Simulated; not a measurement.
# TbAgS2: a trial structure relaxed, part 2 of 4

Aim: relax a trial structure of TbAgS2 and see where it ends.

DFT PBE, scalar-relativistic, plane waves, PAW; 4f electrons in the core of a trivalent norm-conserving potential. Earlier steps stand in the parts before.

## 4. A loose first relaxation

Contents of input.yaml:

```yaml
crystal:
  lattice:
    - [4.63545051, 0.0, 0.0]
    - [0.0, 4.63545051, 0.0]
    - [0.0, 0.0, 4.03583729]
  atoms:
    - { symbol: Tb, position: [0.5, 0.5, 0.5] }
    - { symbol: Ag, position: [0.0, 0.0, 0.0] }
    - { symbol: S, position: [0.5, 0.0, 0.0] }
    - { symbol: S, position: [0.0, 0.5, 0.0] }
basis:
  ecutwfc: 690
kpoints:
  mp_grid: { grid: [4, 4, 4] }
hamiltonian:
  xc: pbe
  pseudopotentials:
    kind: paw
    paw: { Tb: "pseudopotentials/pbe/nc/lanthanide_3plus/Tb.nc.paw" }
scf:
  occupations: { method: gaussian, width: 0.1 }
  lower_state_search: "off"
output:
  forces: true
  stress: true
  eigenvalues: true
relax:
  adjacent_minimum: "off"
  f_tol: 0.04
  max_steps: 70
  cell: { stress_tol: 0.4 }
```

Run with:

```bash
dft run input.yaml --threads 1 --pin off --max-ram 2560MiB --backend cpu --events-out ev --progress --plain --runs-dir out
```

The program printed:

```text
Warning: RAYON_NUM_THREADS=1 ignored (pool sized by the plan → 1); use --threads N
Tb: read from a norm-conserving record beside PAW files; such a site has no one-centre terms, and under a hybrid no exact exchange with its core (scaled_semilocal), whatever hamiltonian.pseudopotentials.frozen_core_exchange says
Engine: dft, x86_64-unknown-linux-gnu
Pseudopotentials: kind: paw
Pseudopotential: Tb, nc, valence charge 11, recommended cutoff 680.284656 eV (normal), <dir>
Pseudopotential: Ag, paw, valence charge 19, recommended cutoff 420 eV (normal), Ag.paw
Pseudopotential: S, paw, valence charge 6, recommended cutoff 420 eV (normal), S.paw
Functional definition: PBE
  parameter kappa = 0.804
  parameter beta = 0.06672455060314922
  exchange = pbe_x(kappa = kappa, mu = beta*pi^2/3)
  correlation = pbe_c(beta = beta)
Crystal: 4 atoms, lattice volume = 86.720 Å³
Basis set: ecut = 690 eV, 3569 PW (Γ), exchange–correlation on 80×80×72 points (8 copies of the dense FFT grid, shifted against one another)
Bands: 26, of which v1, the nominal top of the filled ones, is band 21 counted from 1 (20 counted from 0)
Symmetry: 16 space group operations
Space group: P4/mmm (ITA 123), of the structure as read, at distance tolerance 4.4e-5 Å
k-points: 18 of 64
Non-local potential: Tb, projectors of the file, l = 0: 2, l = 1: 2, l = 2: 2, l = 3: 1
Non-local potential: Ag, projectors of the file, l = 0: 3, l = 1: 2, l = 2: 2, l = 3: 1
Non-local potential: S, projectors of the file, l = 0: 2, l = 1: 2, l = 2: 2
PAW form: soft (Blöchl's): semilocal exchange-correlation on the pseudo side does not see the compensation charge
PAW one-centre angular grid: Ag, 590 points (default); XC on 64 Gauss nodes
PAW one-centre angular grid: S, 110 points (default); XC on 64 Gauss nodes
Initial density: superposition of atomic densities (chi_scale 0.1, normalization cell, long waves kept (reshape's long-wave potential 0.01 eV rms))
Initial wavefunctions: pseudopotential atomic-orbital guess
Functional: x = pbe(κ = 0.804, μ = 0.2195149727645171), c = pbe(β = 0.06672455060314922)
SCF iter   1: F=—  HF=-10559.003723 eV  |F-HF|=—  |Δ(HF+E_count)|=         —  Δρ=3.83e-2  dr2=3.48e0  ethr=3.10e-3  ⟨swp⟩=6.1  Hψ=2084  notcnv=0
preconditioner: auto → Kerker (q_TF=auto, 2.418 Å⁻¹)  [metal: Δε(μ)=0.088 eV  Ē_g=8.985 eV  σ=0.100 eV  W_gap=0.43  n_scr=18 (ndim 8)  ℏωp=20.3 eV  f_vac=0.000  D(μ)=1.66/eV (n_scr^D=6)]
SCF iter   2: F=—  HF=-10558.351107 eV  |F-HF|=—  |Δ(HF+E_count)|=   6.53e-1  Δρ=2.05e-2  dr2=9.15e-1  ethr=3.10e-3  ⟨swp⟩=3.1  Hψ=899  notcnv=0  defer=14
preconditioner: auto → Resta (q_TF=auto, 2.418 Å⁻¹)  ε∞=6.7  [insulator: Δε(μ)=0.159 eV  Ē_g=8.484 eV  σ=0.100 eV  W_gap=0.51  n_scr=18 (ndim 8)  ℏωp=20.3 eV  f_vac=0.000  D(μ)=1.71/eV (n_scr^D=6)  ε∞_Penn≈6.7]
SCF iter   3: F=—  HF=-10558.138876 eV  |F-HF|=—  |Δ(HF+E_count)|=   2.12e-1  Δρ=9.93e-3  dr2=1.19e-1  ethr=2.18e-3  ⟨swp⟩=3.0  Hψ=865  notcnv=0  defer=14
SCF iter   4: F=—  HF=-10558.122455 eV  |F-HF|=—  |Δ(HF+E_count)|=   1.64e-2  Δρ=3.98e-3  dr2=1.20e-2  ethr=2.84e-4  ⟨swp⟩=2.7  Hψ=930  notcnv=0  defer=10
SCF iter   5: F=—  HF=-10558.121813 eV  |F-HF|=—  |Δ(HF+E_count)|=   6.43e-4  Δρ=9.50e-4  dr2=1.19e-3  ethr=2.85e-5  ⟨swp⟩=2.7  Hψ=754  notcnv=0  defer=10
SCF iter   6: F=—  HF=-10558.122044 eV  |F-HF|=—  |Δ(HF+E_count)|=   2.31e-4  Δρ=1.77e-4  dr2=4.62e-5  ethr=2.83e-6  ⟨swp⟩=2.3  Hψ=749  notcnv=0  defer=10
SCF iter   7: F=—  HF=-10558.122083 eV  |F-HF|=—  |Δ(HF+E_count)|=   3.83e-5  Δρ=4.43e-5  dr2=3.71e-6  ethr=1.10e-7  ⟨swp⟩=2.3  Hψ=747  notcnv=0  defer=10
SCF iter   8: F=—  HF=-10558.122083 eV  |F-HF|=—  |Δ(HF+E_count)|=   8.57e-7  Δρ=1.28e-5  dr2=3.46e-7  ethr=8.84e-9  ⟨swp⟩=2.1  Hψ=716  notcnv=0  defer=10
SCF iter   9: F=-10558.122084 eV  HF=-10558.122084 eV  |F-HF|=6.73e-10  |Δ(HF+E_count)|=   5.30e-9  Δρ=2.61e-6  dr2=8.10e-9  ethr=2.38e-10  ⟨swp⟩=9.9  Hψ=2287  notcnv=0
SCF 1 converged in 9 iterations: F = -10558.122084 eV  dr2 = 8.10e-9
relax step   1: F+E_penalty+E_count = -10558.12208350 eV  Δ(F+E_penalty+E_count) = +0.000e0 eV  max|allowed force component| = 2.593e-29 eV/Å  Δτ_max = 0.0000 Å  P = +4.472 GPa  Ω = 86.720 Å³  (9 SCF iters, dr2 threshold 1.00e-7 eV, accepted)
Crystal: 4 atoms, lattice volume = 86.878 Å³
Basis set: ecut = 690 eV, 3565 PW (Γ), exchange–correlation on 80×80×72 points (8 copies of the dense FFT grid, shifted against one another)
Initial density: handed on by an earlier stage of this run
Initial wavefunctions: those handed on with the density
iter 1 solved again at ethr=1.47e-4 eV; its pass at ethr=3.10e-3 eV (dr2=6.18e-2 eV) is discarded
SCF iter   1: F=—  HF=-10558.748618 eV  |F-HF|=—  |Δ(HF+E_count)|=         —  Δρ=6.56e-3  dr2=6.17e-2  ethr=1.47e-4  ⟨swp⟩=1.4  Hψ=2906  notcnv=0
preconditioner: auto → Kerker (q_TF=auto, 2.417 Å⁻¹)  [metal: Δε(μ)=0.040 eV  Ē_g=7.996 eV  σ=0.100 eV  W_gap=0.22  n_scr=18 (ndim 8)  ℏωp=20.3 eV  f_vac=0.000  D(μ)=2.03/eV (n_scr^D=10)]
SCF iter   2: F=—  HF=-10558.737874 eV  |F-HF|=—  |Δ(HF+E_count)|=   1.07e-2  Δρ=2.13e-3  dr2=4.78e-3  ethr=1.47e-4  ⟨swp⟩=2.1  Hψ=658  notcnv=0
SCF iter   3: F=—  HF=-10558.736899 eV  |F-HF|=—  |Δ(HF+E_count)|=   9.75e-4  Δρ=1.06e-3  dr2=1.87e-3  ethr=1.14e-5  ⟨swp⟩=2.2  Hψ=642  notcnv=0
SCF iter   4: F=—  HF=-10558.736480 eV  |F-HF|=—  |Δ(HF+E_count)|=   4.18e-4  Δρ=3.25e-4  dr2=1.25e-4  ethr=4.46e-6  ⟨swp⟩=2.4  Hψ=718  notcnv=0
SCF iter   5: F=—  HF=-10558.736404 eV  |F-HF|=—  |Δ(HF+E_count)|=   7.62e-5  Δρ=1.40e-4  dr2=2.66e-5  ethr=2.97e-7  ⟨swp⟩=2.4  Hψ=750  notcnv=0
SCF iter   6: F=—  HF=-10558.736401 eV  |F-HF|=—  |Δ(HF+E_count)|=   2.91e-6  Δρ=3.90e-5  dr2=2.31e-6  ethr=6.34e-8  ⟨swp⟩=2.6  Hψ=703  notcnv=0
SCF iter   7: F=-10558.736401 eV  HF=-10558.736401 eV  |F-HF|=4.06e-9  |Δ(HF+E_count)|=   3.07e-8  Δρ=8.22e-6  dr2=1.01e-7  ethr=9.52e-10  ⟨swp⟩=7.1  Hψ=2129  notcnv=0
SCF 2 converged in 7 iterations: F = -10558.736401 eV  dr2 = 1.01e-7
relax step   2: F+E_penalty+E_count = -10558.73640137 eV  Δ(F+E_penalty+E_count) = -6.143e-1 eV  max|allowed force component| = 7.100e-30 eV/Å  Δτ_max = 0.0000 Å  P = +1.347 GPa  Ω = 86.878 Å³  energy of the carried Pulay correction = -9.943e-6 eV  (7 SCF iters, dr2 threshold 4.00e-7 eV, accepted)
Crystal: 4 atoms, lattice volume = 85.279 Å³
Basis set: ecut = 690 eV, 3507 PW (Γ), exchange–correlation on 80×80×72 points (8 copies of the dense FFT grid, shifted against one another)
iter 1 solved again at ethr=2.14e-5 eV; its pass at ethr=3.10e-3 eV (dr2=8.99e-3 eV) is discarded
SCF iter   1: F=—  HF=-10559.034400 eV  |F-HF|=—  |Δ(HF+E_count)|=         —  Δρ=3.40e-3  dr2=9.02e-3  ethr=2.14e-5  ⟨swp⟩=2.2  Hψ=2986  notcnv=0
preconditioner: auto → Kerker (q_TF=auto, 2.425 Å⁻¹)  [metal: Δε(μ)=0.070 eV  Ē_g=7.885 eV  σ=0.100 eV  W_gap=0.38  n_scr=18 (ndim 8)  ℏωp=20.5 eV  f_vac=0.000  D(μ)=2.58/eV (n_scr^D=18)]
SCF iter   2: F=—  HF=-10559.032987 eV  |F-HF|=—  |Δ(HF+E_count)|=   1.41e-3  Δρ=1.47e-3  dr2=1.49e-3  ethr=2.14e-5  ⟨swp⟩=2.1  Hψ=651  notcnv=0
SCF iter   3: F=—  HF=-10559.032939 eV  |F-HF|=—  |Δ(HF+E_count)|=   4.86e-5  Δρ=8.10e-4  dr2=5.56e-4  ethr=3.56e-6  ⟨swp⟩=1.5  Hψ=499  notcnv=0
SCF iter   4: F=—  HF=-10559.032987 eV  |F-HF|=—  |Δ(HF+E_count)|=   4.81e-5  Δρ=1.93e-4  dr2=5.62e-5  ethr=1.32e-6  ⟨swp⟩=2.4  Hψ=715  notcnv=0
SCF iter   5: F=—  HF=-10559.032899 eV  |F-HF|=—  |Δ(HF+E_count)|=   8.82e-5  Δρ=5.87e-5  dr2=4.83e-6  ethr=1.34e-7  ⟨swp⟩=2.1  Hψ=658  notcnv=0
SCF iter   6: F=—  HF=-10559.032899 eV  |F-HF|=—  |Δ(HF+E_count)|=   4.22e-7  Δρ=2.11e-5  dr2=5.17e-7  ethr=1.15e-8  ⟨swp⟩=2.2  Hψ=678  notcnv=0
SCF iter   7: F=-10559.032899 eV  HF=-10559.032899 eV  |F-HF|=7.71e-8  |Δ(HF+E_count)|=   3.52e-8  Δρ=1.01e-5  dr2=1.23e-7  ethr=9.52e-10  ⟨swp⟩=6.0  Hψ=1970  notcnv=0
the search or the solves at the SCF's close seem to have found levels that the self-consistency loop had missed (the run counts 2). By its estimate they hold under 1e-12 electrons; where the run keeps them, the occupations were computed again with them
SCF 3 converged in 7 iterations: F = -10559.032899 eV  dr2 = 1.23e-7
relax step   3: F+E_penalty+E_count = -10559.03289895 eV  Δ(F+E_penalty+E_count) = -2.965e-1 eV  max|allowed force component| = 2.662e-30 eV/Å  Δτ_max = 0.0000 Å  P = +0.802 GPa  Ω = 85.279 Å³  energy of the carried Pulay correction = +2.284e-5 eV  (7 SCF iters, dr2 threshold 4.00e-7 eV, accepted)
Crystal: 4 atoms, lattice volume = 83.737 Å³
Basis set: ecut = 690 eV, 3435 PW (Γ), exchange–correlation on 80×80×72 points (8 copies of the dense FFT grid, shifted against one another)
iter 1 solved again at ethr=4.75e-5 eV; its pass at ethr=3.10e-3 eV (dr2=2.00e-2 eV) is discarded
SCF iter   1: F=—  HF=-10559.102700 eV  |F-HF|=—  |Δ(HF+E_count)|=         —  Δρ=3.57e-3  dr2=2.06e-2  ethr=4.75e-5  ⟨swp⟩=1.9  Hψ=2858  notcnv=0
preconditioner: auto → Resta (q_TF=auto, 2.432 Å⁻¹)  ε∞=8.0  [insulator: Δε(μ)=0.297 eV  Ē_g=7.826 eV  σ=0.100 eV  W_gap=0.57  n_scr=18 (ndim 8)  ℏωp=20.7 eV  f_vac=0.000  D(μ)=1.78/eV (n_scr^D=10)  ε∞_Penn≈8.0]
SCF iter   2: F=—  HF=-10559.099258 eV  |F-HF|=—  |Δ(HF+E_count)|=   3.44e-3  Δρ=1.53e-3  dr2=2.40e-3  ethr=4.75e-5  ⟨swp⟩=1.6  Hψ=506  notcnv=0
SCF iter   3: F=—  HF=-10559.098816 eV  |F-HF|=—  |Δ(HF+E_count)|=   4.42e-4  Δρ=6.13e-4  dr2=4.66e-4  ethr=5.71e-6  ⟨swp⟩=2.4  Hψ=755  notcnv=0
SCF iter   4: F=—  HF=-10559.098765 eV  |F-HF|=—  |Δ(HF+E_count)|=   5.05e-5  Δρ=2.51e-4  dr2=5.98e-5  ethr=1.11e-6  ⟨swp⟩=2.3  Hψ=707  notcnv=0
SCF iter   5: F=—  HF=-10559.098661 eV  |F-HF|=—  |Δ(HF+E_count)|=   1.04e-4  Δρ=7.93e-5  dr2=6.60e-6  ethr=1.42e-7  ⟨swp⟩=2.1  Hψ=703  notcnv=0
SCF iter   6: F=—  HF=-10559.098662 eV  |F-HF|=—  |Δ(HF+E_count)|=   1.40e-6  Δρ=2.16e-5  dr2=6.20e-7  ethr=1.57e-8  ⟨swp⟩=2.0  Hψ=667  notcnv=0
SCF iter   7: F=-10559.098662 eV  HF=-10559.098662 eV  |F-HF|=3.36e-9  |Δ(HF+E_count)|=   6.65e-9  Δρ=3.31e-6  dr2=1.05e-8  ethr=9.52e-10  ⟨swp⟩=5.7  Hψ=1944  notcnv=0
SCF 4 converged in 7 iterations: F = -10559.098662 eV  dr2 = 1.05e-8
relax step   4: F+E_penalty+E_count = -10559.09866234 eV  Δ(F+E_penalty+E_count) = -6.576e-2 eV  max|allowed force component| = 7.731e-29 eV/Å  Δτ_max = 0.0000 Å  P = +0.551 GPa  Ω = 83.737 Å³  energy of the carried Pulay correction = +5.578e-5 eV  (7 SCF iters, dr2 threshold 4.00e-7 eV, accepted)
Crystal: 4 atoms, lattice volume = 84.609 Å³
Basis set: ecut = 690 eV, 3483 PW (Γ), exchange–correlation on 80×80×72 points (8 copies of the dense FFT grid, shifted against one another)
iter 1 solved again at ethr=1.23e-5 eV; its pass at ethr=3.10e-3 eV (dr2=5.18e-3 eV) is discarded
SCF iter   1: F=—  HF=-10559.105209 eV  |F-HF|=—  |Δ(HF+E_count)|=         —  Δρ=1.61e-3  dr2=5.28e-3  ethr=1.23e-5  ⟨swp⟩=2.1  Hψ=2700  notcnv=0
preconditioner: auto → Kerker (q_TF=auto, 2.428 Å⁻¹)  [metal: Δε(μ)=0.078 eV  Ē_g=7.849 eV  σ=0.100 eV  W_gap=0.42  n_scr=18 (ndim 8)  ℏωp=20.6 eV  f_vac=0.000  D(μ)=1.83/eV (n_scr^D=10)]
SCF iter   2: F=—  HF=-10559.104464 eV  |F-HF|=—  |Δ(HF+E_count)|=   7.45e-4  Δρ=5.33e-4  dr2=5.45e-4  ethr=1.23e-5  ⟨swp⟩=1.2  Hψ=471  notcnv=0
SCF iter   3: F=—  HF=-10559.104366 eV  |F-HF|=—  |Δ(HF+E_count)|=   9.84e-5  Δρ=2.23e-4  dr2=1.19e-4  ethr=1.30e-6  ⟨swp⟩=2.1  Hψ=651  notcnv=0
SCF iter   4: F=—  HF=-10559.104253 eV  |F-HF|=—  |Δ(HF+E_count)|=   1.13e-4  Δρ=8.02e-5  dr2=1.01e-5  ethr=2.84e-7  ⟨swp⟩=2.6  Hψ=686  notcnv=0
SCF iter   5: F=—  HF=-10559.104251 eV  |F-HF|=—  |Δ(HF+E_count)|=   2.38e-6  Δρ=2.43e-5  dr2=8.71e-7  ethr=2.42e-8  ⟨swp⟩=2.4  Hψ=694  notcnv=0
SCF iter   6: F=-10559.104251 eV  HF=-10559.104251 eV  |F-HF|=6.57e-9  |Δ(HF+E_count)|=   2.55e-9  Δρ=7.80e-6  dr2=6.95e-8  ethr=9.52e-10  ⟨swp⟩=6.5  Hψ=2003  notcnv=0
SCF 5 converged in 6 iterations: F = -10559.104251 eV  dr2 = 6.95e-8
relax step   5: F+E_penalty+E_count = -10559.10425054 eV  Δ(F+E_penalty+E_count) = -5.588e-3 eV  max|allowed force component| = 1.775e-30 eV/Å  Δτ_max = 0.0000 Å  P = +0.083 GPa  Ω = 84.609 Å³  energy of the carried Pulay correction = +3.532e-5 eV  (6 SCF iters, dr2 threshold 4.00e-7 eV, accepted)
Basis set: ecut = 690 eV, 3483 PW (Γ), exchange–correlation on 90×90×64 points (8 copies of the dense FFT grid, shifted against one another)
Initial wavefunctions: pseudopotential atomic-orbital guess (no wavefunctions were taken with the density)
iter 1 solved again at ethr=4.35e-8 eV; its pass at ethr=3.10e-3 eV (dr2=1.83e-5 eV) is discarded
SCF iter   1: F=—  HF=-10559.104873 eV  |F-HF|=—  |Δ(HF+E_count)|=         —  Δρ=1.28e-4  dr2=7.06e-7  ethr=4.35e-8  ⟨swp⟩=5.9  Hψ=3726  notcnv=0
preconditioner: auto → Kerker (q_TF=auto, 2.428 Å⁻¹)  [metal: Δε(μ)=0.060 eV  Ē_g=7.822 eV  σ=0.100 eV  W_gap=0.32  n_scr=18 (ndim 8)  ℏωp=20.6 eV  f_vac=0.000  D(μ)=1.98/eV (n_scr^D=10)]
SCF iter   2: F=—  HF=-10559.104902 eV  |F-HF|=—  |Δ(HF+E_count)|=   2.82e-5  Δρ=6.62e-5  dr2=2.07e-7  ethr=1.68e-9  ⟨swp⟩=2.2  Hψ=641  notcnv=0
SCF iter   3: F=—  HF=-10559.104911 eV  |F-HF|=—  |Δ(HF+E_count)|=   9.33e-6  Δρ=4.47e-6  dr2=2.12e-8  ethr=4.92e-10  ⟨swp⟩=2.0  Hψ=759  notcnv=0
SCF iter   4: F=—  HF=-10559.104911 eV  |F-HF|=—  |Δ(HF+E_count)|=   5.75e-9  Δρ=2.03e-6  dr2=4.82e-9  ethr=5.04e-11  ⟨swp⟩=2.1  Hψ=645  notcnv=0
SCF iter   5: F=-10559.104911 eV  HF=-10559.104911 eV  |F-HF|=4.18e-11  |Δ(HF+E_count)|=   5.87e-9  Δρ=4.57e-7  dr2=2.12e-10  ethr=6.10e-12  ⟨swp⟩=6.0  Hψ=1932  notcnv=0
SCF 6 converged in 5 iterations: F = -10559.104911 eV  dr2 = 2.12e-10
relax step   6: F+E_penalty+E_count = -10559.10491108 eV  Δ(F+E_penalty+E_count) = -6.605e-4 eV  max|allowed force component| = 2.367e-30 eV/Å  Δτ_max = 0.0000 Å  P = +0.104 GPa  Ω = 84.609 Å³  stress off target by 1.22e-1 GPa  SCF on the basis re-selected at this cell (its energy is not comparable with the rows above)  (5 SCF iters)
basis re-selected at this cell: Δ(F+E_penalty+E_count) = -6.605e-4 eV, ΔP = +0.020 GPa vs the last step (what re-selecting the basis moved, of the pressure what is left beyond the Pulay correction that the steps carried, after the strain that the cell walked since its last selection, with what the two solves' SCF thresholds leave and, on support functions, any second-order correction that the steps lacked; it is no measure of the basis error at this ecutwfc). The dense FFT grid was sized anew with the basis: this SCF ran on 45×45×32 points, the steps before it on 40×40×36, so part of this shift can come from that change (see relax.cell in the input reference). This SCF's stress stands 1.22e-1 GPa from its target on what of the cell is left free (relax.cell.stress_tol is 4.00e-1 GPa) and its largest allowed force component is 2.37e-30 eV/Å (relax.f_tol is 4.00e-2 eV/Å): within both
SCF converged after 5 iterations
Free energy (F): -10559.104911 eV
Harris-Foulkes:  -10559.104911 eV  (|F-HF|=4.18e-11)
Internal energy: -10559.095020 eV  (E = F + TS)
E sigma→0 (E₀):  -10559.099966 eV
Entropy (-TS):   -0.009891 eV (-2.473 meV/atom)
Fermi energy:    10.990141 eV
--- Per-component energies (eV) ---
  E_band       = -433.148120
  E_kinetic    = 1020.758191
  E_local      = -4004.088482  (includes V_loc(G=0)·N_el)
  E_nonlocal   = 169.104903
  E_hartree    = 1705.628238
  E_xc         = -673.140002
  E_vxc        = -608.139690  (∫ρ·V_xc dr)
  E_paw        = -5103.187224  (= ΣΔE_a)
  E_vpaw       = -422.039415  (= ΣTr[D̂ρ^β])
  E_aug_tail   = 0.000004  (compensation charges beyond the density's cutoff)
  E_ewald      = -3674.170647
  E_smearing   = -0.009891  (= −TS)
  E_closure    = -0.000000  (closes the sum)
  Σ components = -10559.104911   (vs F -10559.104911, Δ=0.00e0)
--- Forces (eV/Å), atoms counted from 1 ---
  atom   1  Tb     0.00000000    -0.00000000     0.00000000
  atom   2  Ag    -0.00000000     0.00000000     0.00000000
  atom   3  S      0.00000000     0.00000000     0.00000000
  atom   4  S     -0.00000000     0.00000000     0.00000000
  max |Σ_I F_I| component: 3.16e-30 eV/Å
--- Stress (GPa, compression-positive) ---
        0.121895       0.000000       0.000000
        0.000000       0.121895       0.000000
        0.000000       0.000000       0.066798
  P = ⅓ Tr σ = 0.1035 GPa (1.035 kbar)
--- Band table (eV; the first three rows and the last of 18) ---
  k-point 0: bands = ["-81.1382", "-44.6505", "-44.6505", "-44.5991", "-36.1500", "-12.8017", "-12.8017", "-12.5458", "-3.0597", "-1.9683", "6.1104", "6.1272", "6.2345", "6.2345", "6.6001", "6.6001", "6.8911", "8.8514", "8.8514", "9.1278", "9.6002", "9.9228", "11.8273", "12.5223", "13.4971", "13.4971"]
  k-point 1: bands = ["-81.1381", "-44.6502", "-44.6502", "-44.6024", "-36.1377", "-12.7790", "-12.7732", "-12.7732", "-2.7022", "-1.7322", "6.0506", "6.0506", "6.1641", "6.1710", "6.4509", "6.4509", "6.8900", "7.3300", "8.0551", "8.7025", "8.7025", "11.3288", "12.6796", "12.8187", "14.3758", "14.3758"]
  k-point 2: bands = ["-81.1380", "-44.6500", "-44.6500", "-44.6057", "-36.1254", "-13.0002", "-12.7444", "-12.7444", "-2.3007", "-1.4641", "5.3699", "5.8758", "5.8758", "6.2321", "6.2360", "6.2360", "6.6644", "7.0413", "7.0706", "8.7158", "8.7158", "13.2132", "13.8455", "15.1320", "15.6614", "16.1174"]
  k-point 17: bands = ["-81.1380", "-44.6502", "-44.6502", "-44.6057", "-36.1250", "-12.9818", "-12.7600", "-12.7600", "-1.7653", "-1.7653", "4.3770", "4.6466", "5.1371", "5.4561", "5.4561", "8.0642", "8.2574", "8.2574", "8.2701", "9.5851", "10.3007", "12.3169", "12.4849", "12.4849", "12.7434", "12.8004"]
--- Relaxed structure (5 steps of the walk, 5 accepted, 1 SCFs on fresh bases) ---
  F+E_penalty+E_count = -10559.10491108 eV   max|allowed force component| = 2.367e-30 eV/Å   (the final SCF, on the basis selected at the relaxed cell)
  cell:  # Å, volume = 84.6088 Å³
    - [4.908941306315072, -1.5883412494923324e-33, 0.0]
    - [-1.5883412494923324e-33, 4.908941306315072, 0.0]
    - [0.0, 0.0, 3.5110734352955713]
  atoms:
    - { symbol: Tb, position: [0.5, 0.5, 0.5] }
    - { symbol: Ag, position: [-4.0504333889456164e-36, 1.8461202110830544e-36, 0.0] }
    - { symbol: S, position: [0.5, -5.8832402331217205e-37, 0.0] }
    - { symbol: S, position: [1.5143637871614338e-35, 0.5, 0.0] }
```

It took 64 s on 1 thread of Intel Xeon at 2.50GHz (Skylake/Cascade Lake), shared host; peak memory 0.43 GiB.

The steps of the relaxation:

| step | energy from step 1 (eV/cell) | largest force component (eV/Å) | pressure (GPa) | volume (Å³) |
| --- | --- | --- | --- | --- |
| 1 | 0.0000 | 0.0000 | 4.47 | 86.72 |
| 2 | -0.6143 | 0.0000 | 1.35 | 86.88 |
| 3 | -0.9108 | 0.0000 | 0.80 | 85.28 |
| 4 | -0.9766 | 0.0000 | 0.55 | 83.74 |
| 5 | -0.9822 | 0.0000 | 0.08 | 84.61 |
| 6 | -0.9828 | 0.0000 | 0.10 | 84.61 |

Step 1 is the start. Step 6 repeats the geometry before it on a plane-wave basis chosen anew for that cell, so its energy need not be comparable with the rows above.

|  | before | after | change |
| --- | --- | --- | --- |
| a (Å) | 4.635 | 4.909 | +5.9 % |
| b (Å) | 4.635 | 4.909 | +5.9 % |
| c (Å) | 4.036 | 3.511 | -13.0 % |
| volume (Å³/atom) | 21.68 | 21.15 | -2.4 % |
| shortest distance (Å) | 2.318 | 2.454 | +5.9 % |
| space group (0.01 Å) | P4/mmm | P4/mmm | same |

The run keeps the 16 symmetry operations of the start, so it could not have lowered the symmetry.

## 5. Coarse relaxation, continued

The end of the coarse run is made exact in the group found at a tolerance of 0.06 Å and reduced to its primitive cell.

Changes to input.yaml since step 4:

```diff
@@ -2,5 +2,5 @@
   lattice:
-    - [4.63545051, 0.0, 0.0]
-    - [0.0, 4.63545051, 0.0]
-    - [0.0, 0.0, 4.03583729]
+    - [4.9089413063, 0.0, 0.0]
+    - [0.0, 4.9089413063, 0.0]
+    - [0.0, 0.0, 3.5110734353]
   atoms:
@@ -13,3 +13,3 @@
 kpoints:
-  mp_grid: { grid: [4, 4, 4] }
+  mp_grid: { grid: [4, 4, 6] }
 hamiltonian:
```

Run with:

```bash
dft run input.yaml --threads 1 --pin off --max-ram 2560MiB --backend cpu --events-out ev --progress --plain --runs-dir out
```

The program printed, shortened:

```text
[...]
relax step   2: F+E_penalty+E_count = -10559.10679113 eV  Δ(F+E_penalty+E_count) = -5.497e-9 eV  max|allowed force component| = 6.666e-29 eV/Å  Δτ_max = 0.0000 Å  P = +0.150 GPa  Ω = 84.609 Å³  stress off target by 3.17e-1 GPa  SCF on the basis re-selected at this cell (its energy is not [...]
SCF converged after 3 iterations
Free energy (F): -10559.106791 eV
[...]
E sigma→0 (E₀):  -10559.102920 eV
[...]
  F+E_penalty+E_count = -10559.10679113 eV   max|allowed force component| = 6.666e-29 eV/Å   (the final SCF, on the basis selected at the relaxed cell)
  cell:  # Å, volume = 84.6088 Å³
    - [4.9089413063, 0.0, 0.0]
    - [0.0, 4.9089413063, 0.0]
    - [0.0, 0.0, 3.5110734353]
  atoms:
    - { symbol: Tb, position: [0.49999999999999994, 0.49999999999999994, 0.5] }
    - { symbol: Ag, position: [0.0, 0.0, 0.0] }
    - { symbol: S, position: [0.49999999999999994, 0.0, 0.0] }
    - { symbol: S, position: [0.0, 0.49999999999999994, 0.0] }
```

It took 25 s on 1 thread of Intel Xeon at 2.50GHz (Skylake/Cascade Lake), shared host; peak memory 0.45 GiB.

(Continued in part 3 of 4.)
